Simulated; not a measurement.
# CrFeO2 (element-swapped structure): how the settings move a relaxation, part 2 of 2

Question: which choices in the input matter for CrFeO2 (element-swapped structure)?

Reference level DFT r2SCAN, plane waves, PAW, scalar-relativistic, no spin polarisation.

### 4 Changed: lower_state_search standard

File input.yaml:

```yaml
crystal:
  lattice:
    - [1.43913122, 2.49264542, 0.0]
    - [-1.43913122, 2.49264542, 0.0]
    - [0.0, 0.0, 10.93653628]
  atoms:
    - { symbol: Cr, position: [0.3333, 0.3334, 0.25] }
    - { symbol: Cr, position: [0.6666, 0.6667, 0.75] }
    - { symbol: O, position: [0.3333, 0.3334, 0.0882] }
    - { symbol: O, position: [0.6666, 0.6667, 0.5882] }
    - { symbol: O, position: [0.3333, 0.3334, 0.4118] }
    - { symbol: O, position: [0.6667, 0.6667, 0.9118] }
    - { symbol: Fe, position: [0.0, 0.0, 0.0] }
    - { symbol: Fe, position: [0.0, 0.0, 0.5] }
  symmetry: { tolerance: 0.0003 }
kpoints:
  mp_grid: { grid: [7, 7, 2], shift: [0, 0, 0] }
magnetization:
  spin_polarized: false
scf:
  occupations: { method: fermi_dirac }
  lower_state_search: standard
hamiltonian:
  pseudopotentials: { kind: paw }
  xc: r2scan
basis:
  ecutwfc: 500
output:
  forces: true
  stress: true
  eigenvalues: true
  write_density: true
  write_potential: true
  elf: true
  volumetric_format: npy
relax:
  max_steps: 40
  cell: {}
```

Run with:

```sh
$ dft run input.yaml --threads 1 --pin off --max-ram 2560MiB --backend cpu --events-out ev --progress --plain --runs-dir out
```

Output (excerpt; [...] marks lines left out):

```text
Warning: the atoms were moved onto the symmetric positions of the space group found under crystal.symmetry.tolerance 3.0e-4 (fractional; no operation is sought that the atoms, as they stand in a round, miss by more than twice it, and no atom is moved by as much as it), and the run uses [...]
Warning: RAYON_NUM_THREADS=1 ignored (pool sized by the plan → 1); use --threads N
[...]
Pseudopotentials: kind: paw
Pseudopotential: Cr, paw, valence charge 14, recommended cutoff 500 eV (meta_gga), Cr.paw
Pseudopotential: O, paw, valence charge 6, recommended cutoff 500 eV (meta_gga), O.paw
Pseudopotential: Fe, paw, valence charge 16, recommended cutoff 500 eV (meta_gga), Fe.paw
Functional definition: r2SCAN
[...]
Crystal: 8 atoms, lattice volume = 78.464 Å³
Basis set: ecut = 500 eV, 1971 PW (Γ), exchange–correlation on 96×96×320 points (64 copies of the dense FFT grid, shifted against one another)
Bands: 51, of which v1, the nominal top of the filled ones, is band 42 counted from 1 (41 counted from 0)
Symmetry: 24 space group operations
[...]
--- Band table (eV; the first three rows and the last of 16) ---
[...]
--- Relaxed structure (8 steps of the walk, 8 accepted, 2 SCFs on fresh bases) ---
  F+E_penalty+E_count = -18007.76543684 eV   max|allowed force component| = 1.963e-4 eV/Å   (the final SCF, on the basis selected at the relaxed cell)
  cell:  # Å, volume = 75.9149 Å³
    - [1.362505293411496, 2.359928393770252, -2.795509301128507e-34]
    - [-1.362505293411496, 2.359928393770252, -9.53943055977456e-34]
    - [2.5214900329010877e-33, -2.7059893036011678e-33, 11.804833151457622]
  atoms:
    - { symbol: Cr, position: [0.33333333333333326, 0.33333333333333326, 0.25] }
    - { symbol: Cr, position: [0.6666666666666665, 0.6666666666666665, 0.75] }
    - { symbol: O, position: [0.33333333333333326, 0.33333333333333326, 0.09405785943838003] }
    - { symbol: O, position: [0.6666666666666665, 0.6666666666666665, 0.59405785943838] }
    - { symbol: O, position: [0.33333333333333326, 0.33333333333333326, 0.40594214056161987] }
    - { symbol: O, position: [0.6666666666666665, 0.6666666666666665, 0.90594214056162] }
    - { symbol: Fe, position: [-3.353572844769225e-17, 2.1108061045577164e-17, -4.461110584991142e-20] }
    - { symbol: Fe, position: [-3.353572844769225e-17, 2.1108061045577164e-17, 0.5] }
```

Run time: 100 s. Hardware: 1 thread, shared host; peak memory 0.68 GiB.

The changed input (search for lower states) leaves the energy the same to the digits printed.

### 5 Variant: mp_grid.grid [10, 10, 3], occupations.method methfessel_paxton, occupations.width 0.2, ecutrho_ratio 4

File input.yaml:

```yaml
crystal:
  lattice:
    - [1.43913122, 2.49264542, 0.0]
    - [-1.43913122, 2.49264542, 0.0]
    - [0.0, 0.0, 10.93653628]
  atoms:
    - { symbol: Cr, position: [0.3333, 0.3334, 0.25] }
    - { symbol: Cr, position: [0.6666, 0.6667, 0.75] }
    - { symbol: O, position: [0.3333, 0.3334, 0.0882] }
    - { symbol: O, position: [0.6666, 0.6667, 0.5882] }
    - { symbol: O, position: [0.3333, 0.3334, 0.4118] }
    - { symbol: O, position: [0.6667, 0.6667, 0.9118] }
    - { symbol: Fe, position: [0.0, 0.0, 0.0] }
    - { symbol: Fe, position: [0.0, 0.0, 0.5] }
  symmetry: { tolerance: 0.0003 }
kpoints:
  mp_grid: { grid: [10, 10, 3], shift: [0, 0, 0] }
magnetization:
  spin_polarized: false
scf:
  occupations: { method: methfessel_paxton, width: 0.2 }
hamiltonian:
  pseudopotentials: { kind: paw }
  xc: r2scan
basis:
  ecutwfc: 500
  ecutrho_ratio: 4
output:
  forces: true
  stress: true
  eigenvalues: true
relax:
  max_steps: 40
  cell: {}
```

Run with:

```sh
$ dft run input.yaml --threads 1 --pin off --max-ram 2560MiB --backend cpu --events-out ev --progress --plain --runs-dir out
```

Output (excerpt; [...] marks lines left out):

```text
Warning: the atoms were moved onto the symmetric positions of the space group found under crystal.symmetry.tolerance 3.0e-4 (fractional; no operation is sought that the atoms, as they stand in a round, miss by more than twice it, and no atom is moved by as much as it), and the run uses [...]
Warning: RAYON_NUM_THREADS=1 ignored (pool sized by the plan → 1); use --threads N
[...]
Pseudopotentials: kind: paw
Pseudopotential: Cr, paw, valence charge 14, recommended cutoff 500 eV (meta_gga), Cr.paw
Pseudopotential: O, paw, valence charge 6, recommended cutoff 500 eV (meta_gga), O.paw
Pseudopotential: Fe, paw, valence charge 16, recommended cutoff 500 eV (meta_gga), Fe.paw
Functional definition: r2SCAN
[...]
Crystal: 8 atoms, lattice volume = 78.464 Å³
Basis set: ecut = 500 eV, 1971 PW (Γ), exchange–correlation on 96×96×320 points (64 copies of the dense FFT grid, shifted against one another)
Bands: 51, of which v1, the nominal top of the filled ones, is band 42 counted from 1 (41 counted from 0)
Symmetry: 24 space group operations
[...]
--- Relaxed structure (8 steps of the walk, 8 accepted, 2 SCFs on fresh bases) ---
  F+E_penalty+E_count = -18007.59107796 eV   max|allowed force component| = 6.946e-5 eV/Å   (the final SCF, on the basis selected at the relaxed cell)
  cell:  # Å, volume = 75.6822 Å³
    - [1.359671331677411, 2.35501982806011, -7.044110167266693e-34]
    - [-1.359671331677411, 2.35501982806011, -7.907332088373388e-34]
    - [3.2799870346680817e-34, -3.279987034668082e-33, 11.817756266554285]
  atoms:
    - { symbol: Cr, position: [0.33333333333333337, 0.33333333333333337, 0.25000000000000006] }
    - { symbol: Cr, position: [0.6666666666666667, 0.6666666666666667, 0.7500000000000001] }
    - { symbol: O, position: [0.33333333333333337, 0.33333333333333337, 0.09430100130572895] }
    - { symbol: O, position: [0.6666666666666667, 0.6666666666666667, 0.5943010013057288] }
    - { symbol: O, position: [0.33333333333333337, 0.33333333333333337, 0.4056989986942712] }
    - { symbol: O, position: [0.6666666666666667, 0.6666666666666667, 0.9056989986942712] }
    - { symbol: Fe, position: [-3.353572844769225e-17, 2.110806104557716e-17, 4.4456206176821524e-20] }
    - { symbol: Fe, position: [-3.353572844769225e-17, 2.110806104557716e-17, 0.5000000000000001] }
```

Wall time 2 min (1 thread, shared host); peak memory 0.7 GiB.

Changing the k-point mesh and smearing moves the energy by +2.9 meV/atom (σ→0 values), and the final volume goes from 75.91 to 75.68 Å³. More than one kind of setting changed, and this run alone doesn't tell their shares apart. Cost: 94 SCF cycles against 97, 2 min against 75 s.

### 6 Changing settings: scf.algorithm direct_min

File input.yaml:

```yaml
crystal:
  lattice:
    - [1.43913122, 2.49264542, 0.0]
    - [-1.43913122, 2.49264542, 0.0]
    - [0.0, 0.0, 10.93653628]
  atoms:
    - { symbol: Cr, position: [0.3333, 0.3334, 0.25] }
    - { symbol: Cr, position: [0.6666, 0.6667, 0.75] }
    - { symbol: O, position: [0.3333, 0.3334, 0.0882] }
    - { symbol: O, position: [0.6666, 0.6667, 0.5882] }
    - { symbol: O, position: [0.3333, 0.3334, 0.4118] }
    - { symbol: O, position: [0.6667, 0.6667, 0.9118] }
    - { symbol: Fe, position: [0.0, 0.0, 0.0] }
    - { symbol: Fe, position: [0.0, 0.0, 0.5] }
  symmetry: { tolerance: 0.0003 }
kpoints:
  mp_grid: { grid: [7, 7, 2], shift: [0, 0, 0] }
magnetization:
  spin_polarized: false
scf:
  occupations: { method: fermi_dirac }
  algorithm: direct_min
hamiltonian:
  pseudopotentials: { kind: paw }
  xc: r2scan
basis:
  ecutwfc: 500
output:
  forces: true
  stress: true
  eigenvalues: true
  write_density: true
  write_potential: true
  elf: true
  volumetric_format: npy
relax:
  max_steps: 40
  cell: {}
```

Run with:

```sh
$ dft run input.yaml --threads 1 --pin off --max-ram 2560MiB --backend cpu --events-out ev --progress --plain --runs-dir out
```

Output (excerpt; [...] marks lines left out):

```text
Warning: the atoms were moved onto the symmetric positions of the space group found under crystal.symmetry.tolerance 3.0e-4 (fractional; no operation is sought that the atoms, as they stand in a round, miss by more than twice it, and no atom is moved by as much as it), and the run uses [...]
Warning: RAYON_NUM_THREADS=1 ignored (pool sized by the plan → 1); use --threads N
[...]
Pseudopotentials: kind: paw
Pseudopotential: Cr, paw, valence charge 14, recommended cutoff 500 eV (meta_gga), Cr.paw
Pseudopotential: O, paw, valence charge 6, recommended cutoff 500 eV (meta_gga), O.paw
Pseudopotential: Fe, paw, valence charge 16, recommended cutoff 500 eV (meta_gga), Fe.paw
Functional definition: r2SCAN
[...]
Crystal: 8 atoms, lattice volume = 78.464 Å³
Basis set: ecut = 500 eV, 1971 PW (Γ), exchange–correlation on 96×96×320 points (64 copies of the dense FFT grid, shifted against one another)
Bands: 51, of which v1, the nominal top of the filled ones, is band 42 counted from 1 (41 counted from 0)
Symmetry: 24 space group operations
[...]
--- Relaxed structure (8 steps of the walk, 8 accepted, 2 SCFs on fresh bases) ---
  F+E_penalty+E_count = -18007.76543572 eV   max|allowed force component| = 1.884e-4 eV/Å   (the final SCF, on the basis selected at the relaxed cell)
  cell:  # Å, volume = 75.9160 Å³
    - [1.3625246117339755, 2.359961854086303, 5.396174917248964e-34]
    - [-1.3625246117339755, 2.359961854086303, -8.199570340181479e-34]
    - [5.165979579602229e-33, -5.329978931335634e-34, 11.804670768374471]
  atoms:
    - { symbol: Cr, position: [0.33333333333333326, 0.33333333333333326, 0.24999999999999997] }
    - { symbol: Cr, position: [0.6666666666666665, 0.6666666666666665, 0.7499999999999999] }
    - { symbol: O, position: [0.33333333333333326, 0.33333333333333326, 0.09405851946949223] }
    - { symbol: O, position: [0.6666666666666665, 0.6666666666666665, 0.5940585194694922] }
    - { symbol: O, position: [0.33333333333333326, 0.33333333333333326, 0.4059414805305076] }
    - { symbol: O, position: [0.6666666666666665, 0.6666666666666665, 0.9059414805305076] }
    - { symbol: Fe, position: [-3.353572844769226e-17, 2.1108061045577168e-17, -7.930863262206478e-20] }
    - { symbol: Fe, position: [-3.353572844769226e-17, 2.1108061045577168e-17, 0.49999999999999994] }
```

Wall time 4.6 min (1 thread, shared host); peak memory 0.75 GiB.

With the changed solver the energy agrees within 0.5 meV/atom.

### 7 All runs together

This closing draws on all 2 parts.

| run | ending | energy change | pressure (GPa) | gap (eV) | force (eV/Å) | cycles | time |
| --- | --- | --- | --- | --- | --- | --- | --- |
| reference | converged | 0 | 0.0 | 0.00 | 0.00 | 97 | 75 s |
| 1: occupations.method cold, occupations.width 0.005 | converged | -1.6 meV/atom (σ→0) | 0.0 | 0.00 | 0.00 | 121 | 81 s |
| 2: lower_state_search standard | converged | 0.0 meV/atom | 0.0 | 0.00 | 0.00 | 111 | 100 s |
| 3: mp_grid.grid [10, 10, 3], occupations.method methfessel_paxton, occupations.width 0.2, ecutrho_ratio 4 | converged | +2.9 meV/atom (σ→0) | 0.0 | 0.00 | 0.00 | 94 | 2 min |
| 4: scf.algorithm direct_min | converged | 0.0 meV/atom | 0.0 | 0.00 | 0.00 | 59 | 4.6 min |

Times don't compare one to one where runs were asked for different outputs or read a saved state (see the inputs); cycles may leave out searches for a lower state.

The reference has no spin polarisation; with Cr and Fe present, a magnetic state may lie lower.

The reference has limits of its own: its mesh is coarse for a cell with so small a gap or none.
